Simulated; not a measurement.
**HfSbAu3: a trial structure relaxed**

Aim: relax HfSbAu3 from this start, tetragonal perovskite type (P4mm, No. 99), and see where it ends.

Program: an electronic-structure code. Level of theory: DFT PBE, scalar-relativistic, plane waves, PAW. These are calculated values, not measurements.

## (1) The starting structure

Symmetry: P4mm, No. 99, tetragonal system. The conventional cell has a = 4.434 Å, b = 4.434 Å, c = 4.489 Å, α = 90.00°, β = 90.00°, γ = 90.00°. Hf (site symmetry 4mm) is surrounded by 12 Au at 3.11 to 3.20 Å. Around Sb (site symmetry 4mm) lie 5 Au at 2.07 to 2.22 Å. Around Au (site symmetry 4mm) lie 1 Sb at 2.07 Å. Au (site symmetry 2mm) has 2 Sb at 2.22 Å in its first shell of neighbours.

As a file:

```
CELL_PARAMETERS angstrom
4.43376 0.00000 0.00000
0.00000 4.43376 0.00000
0.00000 0.00000 4.48932
ATOMIC_POSITIONS crystal
Hf 0.00000 0.00000 0.00000
Sb 0.50000 0.50000 0.51500
Au 0.50000 0.50000 0.97500
Au 0.00000 0.50000 0.48500
Au 0.50000 0.00000 0.48500
```

This is candidate A: tetragonal perovskite type (P4mm, No. 99).

## (2) A first look at the start (candidate A)

The input, input.yaml:

```yaml
crystal:
  lattice:
    - [4.4337622734, 0.0, 0.0]
    - [0.0, 4.4337622734, 0.0]
    - [0.0, 0.0, 4.4893232041]
  atoms:
    - { symbol: Hf, position: [0.0, 0.0, 0.0] }
    - { symbol: Sb, position: [0.5, 0.5, 0.515] }
    - { symbol: Au, position: [0.5, 0.5, 0.975] }
    - { symbol: Au, position: [0.0, 0.5, 0.485] }
    - { symbol: Au, position: [0.5, 0.0, 0.485] }
basis:
  ecutwfc: 420
kpoints:
  mp_grid: { grid: [4, 4, 4] }
hamiltonian:
  xc: pbe
scf:
  occupations: { method: gaussian, width: 0.1 }
  lower_state_search: "off"
output:
  forces: true
  stress: true
  eigenvalues: true
```

Command:

```bash
dft run input.yaml --threads 1 --pin off --max-ram 2560MiB --backend cpu --events-out ev --progress --plain --runs-dir out
```

What it wrote, cut to the lines that bear on the results:

```text
Warning: RAYON_NUM_THREADS=1 ignored (pool sized by the plan → 1); use --threads N
[...]
Pseudopotentials: kind: paw
Pseudopotential: Hf, paw, valence charge 26, recommended cutoff 420 eV (normal), Hf.paw
Pseudopotential: Sb, paw, valence charge 15, recommended cutoff 420 eV (normal), Sb.paw
Pseudopotential: Au, paw, valence charge 19, recommended cutoff 420 eV (normal), Au.paw
Functional definition: PBE
[...]
Crystal: 5 atoms, lattice volume = 88.252 Å³
Basis set: ecut = 420 eV, 1743 PW (Γ), exchange–correlation on 60×60×64 points (8 copies of the dense FFT grid, shifted against one another)
Bands: 59, of which v1, the nominal top of the filled ones, is band 49 counted from 1 (48 counted from 0)
Symmetry: 8 space group operations
[...]
SCF converged after 8 iterations
Free energy (F): -61641.884830 eV
[...]
E sigma→0 (E₀):  -61641.876963 eV
Entropy (-TS):   -0.015735 eV (-3.147 meV/atom)
Fermi energy:    21.975192 eV
[...]
--- Forces (eV/Å), atoms counted from 1 ---
  atom   1  Hf     0.00000000     0.00000000    -0.03281802
  atom   2  Sb    -0.00000000     0.00000000    -9.95206896
  atom   3  Au     0.00000000     0.00000000    12.93239419
  atom   4  Au    -0.00000000     0.00000000    -1.47373189
  atom   5  Au     0.00000000     0.00000000    -1.47373189
[...]
--- Stress (GPa, compression-positive) ---
       78.549821       0.000000       0.000000
        0.000000      78.549821       0.000000
        0.000000       0.000000      90.238572
  P = ⅓ Tr σ = 82.4461 GPa (824.461 kbar)
--- Band table (eV; the first three rows and the last of 18) ---
[...]
```

Run time: 7.9 s. Hardware: 1 thread of Arm Neoverse V2, shared host; peak memory 0.35 GiB.

From the probe: pressure 82.4 GPa, largest force 12.93 eV/Å, gap on this mesh none (metal). Stress or forces are large, so a loose relaxation on a coarse mesh comes first.

(Continued in part 2 of 3.)
